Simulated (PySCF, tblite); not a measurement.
**C₆H₅BrN₂: geometry, infrared bands and NMR shifts**

Wanted: the infrared bands and NMR shifts of C₆H₅BrN₂ (`[H]/N=C/c1ccc(Br)nc1`), by calculation.

The runs use tblite 0.8.0 and PySCF 2.14.0, with density-fitted response routines of our own; the level of theory stands in each step. All values are computed, except where a source is named. Atoms count from 0, in the outputs and in this text.

## (1) The molecule as given

14 atoms, charge 0, multiplicity 1; geometry from: force field or distance geometry start.

Bonds of the start (Å): N0–C1 1.31, C1–C2 1.46, C2–C3 1.39, C3–C4 1.40, C4–C5 1.38, C5–Br6 1.92, C5–N7 1.35, N7–C8 1.36, C8–C2 1.39, N0–H9 1.01, C1–H10 1.09, C3–H11 1.09, C4–H12 1.08, C8–H13 1.08.

## (2) Geometry optimisation with GFN2-xTB

The job: settings as JSON, then the geometry in Å.

```
{"job": {"kind": "relax", "xc": "GFN2-xTB", "basis": "xTB"}, "charge": 0, "multiplicity": 1}
N      2.571100     0.926600     0.192000
C      1.997700    -0.207600    -0.131500
C      0.534700    -0.247600    -0.084500
C     -0.197300     0.891300     0.251800
C     -1.593800     0.879200     0.307700
C     -2.219500    -0.299200    -0.026200
Br    -4.133300    -0.404000    -0.002700
N     -1.534400    -1.409000    -0.362400
C     -0.171200    -1.402400    -0.401200
H      3.574200     1.053300     0.203900
H      2.583800    -1.083500    -0.392700
H      0.321600     1.814500     0.517600
H     -2.129800     1.770600     0.583500
H      0.395600    -2.282800    -0.677600
```

On the command line:

```
> OMP_NUM_THREADS=1 python probes_run.py task.json out
```

This one command runs all jobs of the session in turn.

The program printed:

```text
step      E/eV     max force
  0    -687.53602    3.697
  1    -687.66305    3.562
  2    -687.75650    0.828
  3    -687.79069    0.558
  4    -687.84166    0.360
  5    -687.85268    0.265
  6    -687.86364    0.226
  7    -687.86785    0.183
  8    -687.87104    0.132
  9    -687.87289    0.136
 10    -687.87454    0.105
 11    -687.87599    0.111
 12    -687.87776    0.114
 13    -687.87974    0.140
 14    -687.88154    0.147
 15    -687.88287    0.127
 16    -687.88399    0.141
 17    -687.88527    0.137
 18    -687.88671    0.112
 19    -687.88784    0.080
 20    -687.88845    0.071
 21    -687.88879    0.057
 22    -687.88910    0.043
 23    -687.88937    0.045
 24    -687.88953    0.025
 25    -687.88959    0.017
 26    -687.88962    0.015
 27    -687.88965    0.016
 28    -687.88967    0.014
 29    -687.88969    0.011
 30    -687.88970    0.009
```

Along the way:

```tsv
step	energy from step 0 (eV)	largest force (eV/Å)
0	0.0000	3.6970
1	-0.1270	3.5623
2	-0.2205	0.8280
3	-0.2547	0.5578
4	-0.3056	0.3599
5	-0.3167	0.2650
6	-0.3276	0.2260
7	-0.3318	0.1833
8	-0.3350	0.1319
9	-0.3369	0.1362
10	-0.3385	0.1045
11	-0.3400	0.1110
12	-0.3417	0.1141
13	-0.3437	0.1399
14	-0.3455	0.1470
15	-0.3469	0.1271
16	-0.3480	0.1414
17	-0.3492	0.1369
18	-0.3507	0.1119
19	-0.3518	0.0803
20	-0.3524	0.0709
21	-0.3528	0.0568
22	-0.3531	0.0431
23	-0.3533	0.0447
24	-0.3535	0.0251
25	-0.3536	0.0175
26	-0.3536	0.0149
27	-0.3536	0.0162
28	-0.3537	0.0137
29	-0.3537	0.0110
30	-0.3537	0.0086
```

Close pairs (by a distance rule), those that changed most:

```tsv
bond	before (Å)	after (Å)	change (Å)
N0–C1	1.311	1.259	-0.052
N7–C8	1.364	1.319	-0.045
C5–N7	1.347	1.313	-0.034
C5–Br6	1.917	1.896	-0.021
C3–C4	1.398	1.380	-0.018
C4–C5	1.375	1.390	+0.015
C1–H10	1.086	1.099	+0.013
C3–H11	1.092	1.079	-0.013
```

The next job starts from the end point, and lists it.

## (3) Infrared spectrum with GFN2-xTB

The job: settings as JSON, then the geometry in Å.

```
{"job": {"kind": "ir", "xc": "GFN2-xTB", "basis": "xTB"}, "charge": 0, "multiplicity": 1}
N      2.610158     0.918324     0.189330
C      1.990490    -0.138796    -0.101146
C      0.532190    -0.172026    -0.066704
C     -0.211224     0.960176     0.284822
C     -1.588913     0.889301     0.304191
C     -2.163493    -0.330731    -0.034059
Br    -4.049824    -0.519204    -0.033411
N     -1.486659    -1.405954    -0.366671
C     -0.169879    -1.333816    -0.384804
H      3.623976     0.862420     0.142137
H      2.461591    -1.087971    -0.392908
H      0.314008     1.868796     0.534312
H     -2.204064     1.734977     0.568074
H      0.340964    -2.245969    -0.665330
```

The program printed:

```text
mode    cm-1     km/mol
  1      63.8      4.15
  2     117.0      9.82
  3     155.1      2.43
  4     249.1      4.99
  5     279.0     13.75
  6     282.5      2.61
  7     370.6      0.38
  8     443.0      4.87
  9     488.7      2.77
 10     605.2      3.33
 11     626.7      9.03
 12     681.2     26.43
 13     765.6      1.35
 14     829.7     62.97
 15     847.7     35.50
 16     893.3      0.64
 17     929.8      0.92
 18    1009.3     16.51
 19    1009.4     18.00
 20    1091.7     53.70
 21    1124.2      2.17
 22    1152.7     79.33
 23    1225.7      6.00
 24    1249.8     18.49
 25    1305.9     10.78
 26    1356.6     58.93
 27    1392.9     14.23
 28    1426.6     23.05
 29    1552.0     63.58
 30    1563.1    196.95
 31    1697.1    119.05
 32    2840.1    113.53
 33    3057.4     16.14
 34    3100.1      8.38
 35    3110.0      3.83
 36    3359.0     10.17
```

The strongest bands and the atoms that carry them (share of the mass-weighted mode):

```tsv
cm⁻¹	km/mol	atoms
830	63.0	C4 22 %, C1 20 %, N7 18 %, C5 12 %
1092	53.7	C5 38 %, H12 19 %, H11 10 %
1153	79.3	H9 57 %, H10 15 %, C2 10 %
1357	58.9	H10 23 %, N7 15 %
1552	63.6	C5 28 %, C2 24 %, C3 21 %, N7 13 %
1563	196.9	C8 31 %, C4 21 %, C3 19 %, C2 13 %
1697	119.0	C1 58 %, N0 37 %
2840	113.5	H10 93 %
```

## (4) NMR shieldings: PBE0/pcSseg-1

Settings changed since step 3:

```diff
@@ -1,2 +1,2 @@
-{"job": {"kind": "ir", "xc": "GFN2-xTB", "basis": "xTB"}, "charge": 0, "multiplicity": 1}
+{"job": {"kind": "nmr", "xc": "PBE0", "basis": "pcSseg-1"}, "charge": 0, "multiplicity": 1}
 N      2.610158     0.918324     0.189330
```

Level: GIAO PBE0/pcSseg-1 NMR shielding, non-relativistic, gas phase.

The program printed:

```text
coarse grid: 61016 points
cycle   1  E = -2914.2098551531  dE =  4.929e-01  |g| = 8.223e-01  |ddm| = 4.094e+00
cycle   2  E = -2914.1257934631  dE =  8.406e-02  |g| = 8.561e-01  |ddm| = 1.671e+00
cycle   3  E = -2914.2494313109  dE = -1.236e-01  |g| = 3.283e-01  |ddm| = 1.324e+00
cycle   4  E = -2914.2730382229  dE = -2.361e-02  |g| = 7.291e-02  |ddm| = 3.650e-01
cycle   5  E = -2914.2739114859  dE = -8.733e-04  |g| = 2.413e-02  |ddm| = 9.242e-02
cycle   6  E = -2914.2740295862  dE = -1.181e-04  |g| = 7.087e-03  |ddm| = 2.721e-02
cycle   7  E = -2914.2740398340  dE = -1.025e-05  |g| = 2.386e-03  |ddm| = 1.057e-02
cycle   8  E = -2914.2740413526  dE = -1.519e-06  |g| = 6.549e-04  |ddm| = 3.151e-03
final grid: 129168 points
cycle   9  E = -2914.2740666635  dE =  1.320e-07  |g| = 1.003e-03  |ddm| = 2.081e-03
cycle  10  E = -2914.2740661594  dE =  5.041e-07  |g| = 1.690e-03  |ddm| = 2.614e-03
cycle  11  E = -2914.2740669095  dE = -7.501e-07  |g| = 2.092e-04  |ddm| = 1.794e-03
cycle  12  E = -2914.2740669193  dE = -9.782e-09  |g| = 1.780e-05  |ddm| = 2.303e-04
cycle  13  E = -2914.2740669193  dE = -6.003e-11  |g| = 4.734e-06  |ddm| = 2.059e-05
converged SCF energy = -2914.2740669193

GIAO shielding tensors (ppm)
atom      isotropic    diamagn.    paramagn.     s11        s22        s33       span
  0 N      -91.423     319.720    -411.143   -449.590    -72.072    247.393    696.984
  1 C       18.113     245.877    -227.764    -90.406     23.086    121.658    212.064
  2 C       50.228     262.974    -212.746    -45.624     24.182    172.126    217.750
  3 C       44.933     248.916    -203.983    -62.991     13.292    184.497    247.489
  4 C       52.932     255.501    -202.569    -51.258     56.944    153.109    204.367
  5 C       17.209     250.961    -233.752    -68.734     38.449     81.911    150.645
  6 Br    1841.103    3120.264   -1279.161   1321.406   1359.601   2842.303   1520.897
  7 N      -89.213     330.324    -419.537   -363.446   -159.694    255.502    618.948
  8 C       29.098     247.020    -217.922    -67.118     19.763    134.650    201.768
  9 H       20.125      27.523      -7.398     11.573     24.126     24.674     13.101
 10 H       22.878      29.441      -6.563     20.246     22.296     26.093      5.846
 11 H       22.662      32.083      -9.421     18.317     22.758     26.912      8.595
 12 H       23.938      30.448      -6.509     19.320     22.623     29.871     10.551
 13 H       23.091      30.582      -7.491     19.289     23.277     26.706      7.416
```

Run time: 34 s. Hardware: 1 thread of Intel Xeon 6975P-C, shared host; peak memory 0.87 GiB.

The references, computed at this level on geometries of the same kind, shield at (ppm): 1H TMS 31.72, 13C TMS 186.9, 15N NH3 267.7, 79Br HBr 2622. Their shielding less the atom's gives the shift. The references are single molecules in the gas phase, so shifts against H2O, NH3, PH3, H3PO4 or CFCl3 are not on the usual liquid scales and can be off by tens of ppm.

```tsv
atoms	environment	σ (ppm)	δ (ppm)	δ scaled to CDCl3
C5	aromatic carbon bearing bromine	17.2	169.7	148.9
C1	C=N carbon	18.1	168.8	162.8
C8	aromatic CH next to a ring nitrogen	29.1	157.8	152.1
C3	aromatic CH	44.9	142.0	136.7
C2	substituted aromatic carbon	50.2	136.7	131.5
C4	aromatic CH	52.9	134.0	128.9
H9	hydrogen on an imine nitrogen	20.12	11.59	–
H11	hydrogen on an aromatic CH	22.66	9.05	8.64
H10	hydrogen on a C=N carbon	22.88	8.84	8.44
H13	hydrogen on an aromatic CH next to a ring nitrogen	23.09	8.63	8.24
H12	hydrogen on an aromatic CH	23.94	7.78	7.44
N0	imine nitrogen	-91.4	359.2	–
N7	pyridine-type ring nitrogen	-89.2	356.9	–
Br6	bromine bonded to C	1841	781	–
```

The scaled column applies a straight-line fit of computed shieldings to shifts measured in CDCl3, with any fitted terms for Cl, Br or S neighbours (root-mean-square error 0.16 ppm for H, 1.9 ppm for C).

The run also stored atomic charges by several schemes (e):

```tsv
atoms	Mulliken	IAO	Hirshfeld	ESP fit
N0	-0.34	-0.44	-0.21	-0.66
C1	0.18	0.04	0.05	0.35
C2	-0.44	-0.05	-0.02	-0.53
C3	0.15	-0.10	-0.01	0.45
C4	0.00	-0.18	-0.05	-0.51
C5	0.12	0.08	0.07	0.42
Br6	-0.07	0.02	-0.02	-0.08
N7	-0.41	-0.27	-0.16	-0.62
C8	0.26	0.00	0.03	0.54
```

Mayer bond orders: N0–C1 2.03, C1–C2 1.03, C2–C3 1.36, C3–C4 1.45, C4–C5 1.25, C5–Br6 1.05, C5–N7 1.50, N7–C8 1.47, C8–C2 1.34.

Ring of atoms C2, C3, C4, C5, N7, C8: NICS(0) -7.0, NICS(1) -10.3, NICS(1)zz -24.6 ppm (means of both faces).

## (5) Summary of results

| quantity | value |
| --- | --- |
| strongest single infrared mode (GFN2-xTB) | 1563 cm⁻¹, 197 km/mol |
| zero-point energy (GFN2-xTB) | 60.4 kcal/mol |
| 13C shifts against TMS (PBE0/pcSseg-1) | 169.7, 168.8, 157.8, 142.0, 136.7, 134.0 ppm |
| 1H shifts against TMS (PBE0/pcSseg-1) | 11.59, 9.05, 8.84, 8.63, 7.78 ppm |
| 15N shifts against NH3 (PBE0/pcSseg-1) | 359.2, 356.9 ppm |
| 79Br shifts against HBr (PBE0/pcSseg-1) | 781 ppm |

What this shows: Relaxing lowered the energy by 0.354 eV in 30 steps; the close pair that moved most is N0–C1, from 1.311 to 1.259 Å. No mode is imaginary among the 36: a minimum at this level. The strongest single mode, at 1563 cm⁻¹, moves mainly C8, C4 and C3. GFN2-xTB is a fitted tight-binding method: band positions and strengths are rough. Its intensities can rank the bands wrongly. C5 stands next to heavy halogen, whose spin-orbit shielding this run leaves out, so the computed shift lies too far downfield, most of all for carbon beside Br or I. At PBE0/pcSseg-1: Shielding is most anisotropic at Br6 (span 1521 ppm, paramagnetic term -1279 ppm). NICS(1)zz of -25 ppm above the planar ring from C2 marks a diatropic (aromatic) ring current. Spin-orbit coupling is left out, which matters for shieldings and couplings at and beside the heavy atoms.
